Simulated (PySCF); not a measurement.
# Two attempts at [OsH6]4− ([OsH6]4-)

Aim: the stability of the SCF solution of [OsH6]4− ([OsH6]4-) at HF/cc-pVDZ-PP (core potential, max memory mb 1860).

The calculation is run with PySCF 2.14.0.

**1. The structure to begin with**

The species is [OsH6]4− (7 atoms), meant as a singlet with charge -4. As SMILES, `[H][Os-4]([H])([H])([H])([H])[H]`. Geometry: a GFN2-xTB relaxation, a rough one for these elements and not checked as a minimum.

**2. Try one**

mol.xyz reads:

```xyz
7

Os    -0.000380     0.000150     0.001220
H     -0.023120    -0.014350     2.174040
H      0.026500     0.013650    -2.171590
H      2.172090     0.007790     0.020880
H     -2.172450    -0.006880    -0.026530
H     -0.008250     2.173120     0.012140
H      0.005600    -2.173480    -0.010160
```

run.py reads:

```python
from pyscf import gto, scf

system = gto.Mole()
system.atom = 'mol.xyz'
system.spin = 0
system.charge = -4
system.max_memory = 1860
system.verbose = 3
system.basis = {'default': 'cc-pvdz-pp', 'H': 'cc-pvdz'}
system.build()

hf = scf.RHF(system)
hf = hf.density_fit()
hf.max_cycle = 81
hf.kernel()

e_tot = hf.e_tot
print(f'total energy: {e_tot:.8f} hartree')
mo_i, mo_e, stable_i, stable_e = hf.stability(internal=True, external=True, return_status=True)
print('stable: internal', stable_i, 'external', stable_e)
```

On the command line:

```console
OMP_NUM_THREADS=1 python run.py
```

Log:

```text
WARN: ECP for Os not specified. The basis set cc-pvdz-pp include an ECP. Recommended ECP: cc-pVDZ-PP.

WARN: Even tempered Gaussians are generated as DF auxbasis for  Os

SCF not converged.
SCF energy = -2022.15371614879
total energy: -2022.15371615 hartree
<class 'pyscf.df.df_jk.DFRHF'> wavefunction has an internal instability
<class 'pyscf.df.df_jk.DFRHF'> wavefunction has an real -> complex instability
<class 'pyscf.df.df_jk.DFRHF'> wavefunction has an RHF/RKS -> UHF/UKS instability
stable: internal False external False
```

Run time: 11 s. Hardware: 1 thread of Arm Neoverse N1, shared host; peak memory 0.15 GiB.

**3. Reading the log**

The run stopped without converging.

The log says `SCF not converged.`. The cause is that the core potential that belongs to the basis is left out. 

**4. Try two**

input.xyz reads:

```xyz
7

Os    -0.000380     0.000150     0.001220
H     -0.023120    -0.014350     2.174040
H      0.026500     0.013650    -2.171590
H      2.172090     0.007790     0.020880
H     -2.172450    -0.006880    -0.026530
H     -0.008250     2.173120     0.012140
H      0.005600    -2.173480    -0.010160
```

job.py reads:

```python
from pyscf import gto, scf

mol = gto.M(
    atom='input.xyz',
    ecp={'Os': 'cc-pvdz-pp'},
    charge=-4,
    verbose=4,
    basis={'default': 'cc-pvdz-pp', 'H': 'cc-pvdz'},
    max_memory=1860,
)

mf = scf.RHF(mol)
mf.max_cycle = 100
mf.kernel()
if not mf.converged:
    mf = mf.newton().run(mf.mo_coeff, mf.mo_occ)

e_final = mf.e_tot
print('E = %.10f Eh' % e_final)
mo_i, mo_e, stable_i, stable_e = mf.stability(internal=True, external=True, return_status=True)
print('stable: internal', stable_i, 'external', stable_e)
```

On the command line:

```console
OMP_NUM_THREADS=1 python job.py
```

Log:

```text
PySCF version 2.14.0

[... 61 lines left out ...]
converged SCF energy = -92.373730671406
[... 7 lines left out ...]
stable: internal True external True
```

Run time: 4.2 s. Hardware: 1 thread of Arm Neoverse N1, shared host; peak memory 0.14 GiB.

**5. Summary of results**

At HF/cc-pVDZ-PP (core potential, max memory mb 1860):

| quantity | value |
| --- | --- |
| total energy | -92.37373 Eh |
| HOMO energy | 10.52 eV |
| LUMO energy | 19.58 eV |
| HOMO–LUMO gap (to an unbound level, set by the basis) | 9.05 eV |

**Reading.** Mulliken charges run from -0.61 on H7 to -0.32 on Os1. The HOMO lies at positive energy, 10.52 eV: the electron is unbound at this level or held by a compact basis; values depend on the basis.
